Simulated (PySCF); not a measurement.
# C5H7BS: a tour of settings, part 2 of 2

PySCF 2.14.0. Atoms count from 0. Earlier steps stand in the parts before.

## (5) Spin-spin couplings: HF/IGLO-II

What the job is given:

```
{"job": {"kind": "j", "xc": "HF", "basis": "IGLO-II", "scf": {"conv": 1e-07}}, "charge": 0, "multiplicity": 1}
B     -1.709806     1.292727    -0.742483
C     -0.372013     0.895133    -0.146518
S      0.757061     2.121270     0.398008
C      1.895378     0.946471     0.883133
C      1.455949    -0.322935     0.650376
C      0.174363    -0.361780     0.067941
C     -0.518838    -1.637718    -0.280499
H     -1.986471     2.425178    -0.836964
H     -2.457763     0.469885    -1.104563
H      2.828713     1.252335     1.314160
H      2.031239    -1.201166     0.888109
H      0.104130    -2.490871    -0.023234
H     -0.740008    -1.672143    -1.345827
H     -1.462613    -1.716858     0.256195
```

Level: HF/IGLO-II indirect spin-spin coupling, non-relativistic, gas phase.

The log of the run:

```text
final grid: 116600 points
cycle   1  E = -615.5372842217  dE =  1.893e+00  |g| = 4.767e-01  |ddm| = 3.085e+00
cycle   2  E = -615.6154268853  dE = -7.814e-02  |g| = 2.080e-01  |ddm| = 6.198e-01
cycle   3  E = -615.6265019439  dE = -1.108e-02  |g| = 9.228e-02  |ddm| = 2.701e-01
cycle   4  E = -615.6293546535  dE = -2.853e-03  |g| = 1.782e-02  |ddm| = 1.133e-01
cycle   5  E = -615.6294881666  dE = -1.335e-04  |g| = 6.832e-03  |ddm| = 2.702e-02
cycle   6  E = -615.6295204569  dE = -3.229e-05  |g| = 2.808e-03  |ddm| = 1.264e-02
cycle   7  E = -615.6295297035  dE = -9.247e-06  |g| = 1.174e-03  |ddm| = 7.386e-03
cycle   8  E = -615.6295318979  dE = -2.194e-06  |g| = 4.683e-04  |ddm| = 4.281e-03
cycle   9  E = -615.6295321323  dE = -2.344e-07  |g| = 1.613e-04  |ddm| = 1.509e-03
cycle  10  E = -615.6295321549  dE = -2.256e-08  |g| = 6.240e-05  |ddm| = 4.121e-04
converged SCF energy = -615.6295321549

Indirect spin-spin couplings (Hz)
  i      j    bonds     total        FC       PSO       DSO        SD
  0 B    1 C    1     82.534    81.510    -2.389     0.263     3.150
  0 B    2 S    2      4.409     3.310     0.292    -0.006     0.813
  0 B    3 C    3     20.790    23.827     0.298    -0.113    -3.221
  0 B    4 C    3    -12.709   -15.321     0.202    -0.099     2.509
  0 B    5 C    2     17.809    19.773     0.555    -0.018    -2.501
  0 B    6 C    3     -2.931    -2.863    -0.025     0.005    -0.048
  0 B    7 H    1    132.608   133.103    -1.416     0.529     0.392
  0 B    8 H    1    133.497   133.970    -1.434     0.534     0.427
  0 B    9 H    4    -10.844   -10.690     0.448    -0.510    -0.092
  0 B   10 H    4      9.261     9.228     0.422    -0.457     0.068
  0 B   11 H    4      1.409     1.463     0.355    -0.396    -0.013
  0 B   12 H    4      6.770     6.845    -0.195     0.122    -0.001
  0 B   13 H    4      6.802     6.876    -0.193     0.120    -0.001
  1 C    2 S    1      1.022     6.314    -5.341     0.049         -
  1 C    3 C    2    -91.134   -90.110    -1.046     0.022         -
  1 C    4 C    2     88.545    88.556    -0.036     0.025         -
  1 C    5 C    1     -7.555     0.345    -8.207     0.306         -
  1 C    6 C    2     27.606    27.816    -0.216     0.006         -
  1 C    7 H    2     -9.220    -8.765    -0.492     0.037         -
  1 C    8 H    2     -5.168    -4.694    -0.510     0.036         -
  1 C    9 H    3     57.129    57.337     0.320    -0.528         -
  1 C   10 H    3    -33.352   -33.262     0.391    -0.481         -
  1 C   11 H    3      4.897     4.940     0.340    -0.383         -
  1 C   12 H    3    -30.805   -30.634    -0.226     0.056         -
  1 C   13 H    3    -30.980   -30.810    -0.225     0.055         -
  2 S    3 C    1    -26.651   -18.728    -7.966     0.043         -
  2 S    4 C    2     13.021    13.192    -0.165    -0.006         -
  2 S    5 C    2    -14.761   -14.460    -0.301     0.001         -
  2 S    6 C    3      4.111     4.257    -0.124    -0.022         -
  2 S    7 H    3      2.052     1.976     0.053     0.022         -
  2 S    8 H    3      5.608     5.622     0.068    -0.083         -
  2 S    9 H    2     15.228    16.656    -1.342    -0.087         -
  2 S   10 H    3     -4.955    -4.998     0.192    -0.149         -
  2 S   11 H    4     -0.807    -0.721     0.005    -0.092         -
  2 S   12 H    4     -4.553    -4.562     0.081    -0.073         -
  2 S   13 H    4     -4.573    -4.582     0.081    -0.073         -
  3 C    4 C    1    -25.707   -17.896    -8.063     0.252         -
  3 C    5 C    2    123.330   123.306    -0.006     0.030         -
  3 C    6 C    3    -30.347   -30.326     0.051    -0.072         -
  3 C    7 H    4      7.582     7.643     0.266    -0.327         -
  3 C    8 H    4      9.362     9.407     0.248    -0.293         -
  3 C    9 H    1    136.340   136.211    -0.826     0.954         -
  3 C   10 H    2     49.973    51.368    -1.055    -0.340         -
  3 C   11 H    4      6.493     6.496     0.224    -0.227         -
  3 C   12 H    4     47.629    47.708     0.207    -0.286         -
  3 C   13 H    4     47.861    47.940     0.207    -0.286         -
  4 C    5 C    1    -34.394   -29.058    -5.621     0.285         -
  4 C    6 C    2     36.555    36.775    -0.217    -0.003         -
  4 C    7 H    4     -7.308    -7.235     0.224    -0.297         -
  4 C    8 H    4     -8.906    -8.883     0.219    -0.242         -
  4 C    9 H    2     63.875    65.124    -0.833    -0.415         -
  4 C   10 H    1    137.318   136.471    -0.139     0.985         -
  4 C   11 H    3     -0.594    -0.443    -0.333     0.183         -
  4 C   12 H    3    -41.455   -41.382     0.197    -0.269         -
  4 C   13 H    3    -41.717   -41.644     0.195    -0.268         -
  5 C    6 C    1     37.518    38.259    -0.977     0.237         -
  5 C    7 H    3     13.879    13.817     0.344    -0.283         -
  5 C    8 H    3     10.561    10.637    -0.135     0.060         -
  5 C    9 H    3    -59.929   -59.740     0.301    -0.490         -
  5 C   10 H    2     53.099    54.113    -0.765    -0.249         -
  5 C   11 H    2     -6.782    -6.550    -0.203    -0.029         -
  5 C   12 H    2     30.267    30.297    -0.025    -0.004         -
  5 C   13 H    2     30.481    30.509    -0.024    -0.004         -
  6 C    7 H    4     -1.930    -1.912     0.199    -0.217         -
  6 C    8 H    4     -1.853    -1.907    -0.121     0.175         -
  6 C    9 H    4     20.397    20.441     0.301    -0.345         -
  6 C   10 H    3    -12.774   -12.734    -0.031    -0.009         -
  6 C   11 H    1    148.955   147.448     0.819     0.688         -
  6 C   12 H    1    139.779   138.290     0.798     0.690         -
  6 C   13 H    1    139.670   138.180     0.799     0.690         -
  7 H    8 H    2     -2.975    -2.768     1.743    -1.951         -
  7 H    9 H    5     -4.355    -4.128     1.032    -1.259         -
  7 H   10 H    5      3.948     4.121     1.102    -1.274         -
  7 H   11 H    5      0.284     0.395     1.104    -1.215         -
  7 H   12 H    5      2.729     2.812     0.546    -0.629         -
  7 H   13 H    5      2.743     2.827     0.546    -0.630         -
  8 H    9 H    5     -4.119    -3.933     1.088    -1.274         -
  8 H   10 H    5      3.877     3.987     0.927    -1.037         -
  8 H   11 H    5      0.638     0.675     0.962    -0.999         -
  8 H   12 H    5      3.332     3.228    -1.114     1.218         -
  8 H   13 H    5      3.350     3.247    -1.105     1.207         -
  9 H   10 H    3    -22.691   -22.416     0.520    -0.795         -
  9 H   11 H    5     -3.853    -3.759     0.873    -0.967         -
  9 H   12 H    5    -27.254   -27.100     1.128    -1.282         -
  9 H   13 H    5    -27.391   -27.237     1.127    -1.282         -
 10 H   11 H    4      2.632     2.485    -1.391     1.538         -
 10 H   12 H    4     20.370    20.471     0.960    -1.061         -
 10 H   13 H    4     20.474    20.575     0.955    -1.056         -
 11 H   12 H    2    -23.909   -23.845     2.499    -2.563         -
 11 H   13 H    2    -23.917   -23.854     2.499    -2.563         -
 12 H   13 H    2    -13.959   -13.928     2.401    -2.432         -
```

Run time: 21 s. Hardware: 1 thread of Intel Xeon Platinum 8488C, shared host; peak memory 0.79 GiB.

It converged, yet the result is unsound: the reference is near a triplet instability, so Fermi-contact and spin-dipole terms are unreliable. Its HOMO lies at -8.98 eV, against -7.18 eV in step 4 (PBE0/pcseg-1), a different level, so the two don't compare directly.

## (6) TDDFT and polarisability: revPBE/6-311+G(2d,p)

The job, as its differences from that of step 5:

```diff
@@ -1,2 +1,2 @@
-{"job": {"kind": "j", "xc": "HF", "basis": "IGLO-II", "scf": {"conv": 1e-07}}, "charge": 0, "multiplicity": 1}
+{"job": {"kind": "uv", "xc": "revPBE", "basis": "6-311+G(2d,p)", "nstates": 3, "ntriplets": 2, "tda": true, "scf": {"max_cycle": 8}}, "charge": 0, "multiplicity": 1}
 B     -1.709806     1.292727    -0.742483
```

Method: TDA revPBE/6-311+G(2d,p), vertical, gas phase, core orbitals frozen in the response.

The log of the run:

```text
final grid: 116600 points
cycle   1  E = -617.6209387847  dE =  7.901e-01  |g| = 5.594e-01  |ddm| = 5.808e+00
cycle   2  E = -617.4091473077  dE =  2.118e-01  |g| = 9.980e-01  |ddm| = 3.060e+00
cycle   3  E = -617.6805296237  dE = -2.714e-01  |g| = 2.881e-01  |ddm| = 2.678e+00
cycle   4  E = -617.7043288114  dE = -2.380e-02  |g| = 7.565e-02  |ddm| = 4.329e-01
cycle   5  E = -617.7053713691  dE = -1.043e-03  |g| = 3.783e-02  |ddm| = 1.473e-01
cycle   6  E = -617.7057132196  dE = -3.419e-04  |g| = 1.533e-02  |ddm| = 6.946e-02
cycle   7  E = -617.7057640485  dE = -5.083e-05  |g| = 7.909e-03  |ddm| = 2.272e-02
cycle   8  E = -617.7057813445  dE = -1.730e-05  |g| = 1.380e-03  |ddm| = 1.147e-02
SCF not converged, last energy = -617.7057813445
```

Run time: 22 s. Hardware: 1 thread of Intel Xeon Platinum 8488C, shared host; peak memory 0.67 GiB.

Why it failed: The cap of 8 cycles ended the SCF at a gradient of 1.4e-03. Cure: raise the cap. Numbers printed on the way are no properties of the molecule.

## (7) Outcome

The summary covers parts 1 to 2.

| quantity | value |
| --- | --- |
| ¹³C shifts against TMS (PBE0/pcSseg-1) | 162.2, 154.7, 152.8, 136.3, 18.8 ppm |
| ¹H shifts against TMS (PBE0/pcSseg-1, means over atoms taken as alike) | 7.95, 7.24, 6.89, 2.87 ppm |
| ¹¹B shifts against BF3·OEt2 (PBE0/pcSseg-1) | 57.6 ppm |
| ³³S shifts against CS2 (PBE0/pcSseg-1) | 294 ppm |
| lowest singlet (PBE0/def2-SVPD) | 4.42 eV (280 nm), f = 0.071 |
| brightest single state of those computed | state 2, 4.71 eV, f = 0.224 |
| lowest triplet | 2.98 eV |
| largest coupling of the table (PBE0/pcseg-1) | ¹J(C,H) C3–H9, 177.8 Hz |
| property runs in this session | 5, of which 1 failed and 1 gave unsound results |

**Reading.** Single values in the summary come from the first sound run of each kind (PBE0/pcSseg-1; PBE0/def2-SVPD; PBE0/pcseg-1), which need not be the best level. At PBE0/pcSseg-1: The widest tensor belongs to S2: span 284 ppm, with a paramagnetic part of -847 ppm. NICS(1)zz of -26 ppm above the planar ring from C1 marks a diatropic (aromatic) ring current. The lowest singlet, at 4.42 eV, is HOMO→LUMO 0.74, HOMO−1→LUMO 0.23 and is bright; of the 6 states computed, the strongest absorption comes from state 2 at 4.71 eV. The lowest triplet lies 1.44 eV below the lowest singlet (triplets in Tamm-Dancoff, singlets in full TDDFT). In the run at PBE0/pcseg-1, the largest coupling of the table is C3–H9, 177.8 Hz, of which the Fermi-contact term gives 177.3 Hz. Couplings from bases without tight functions are rough.
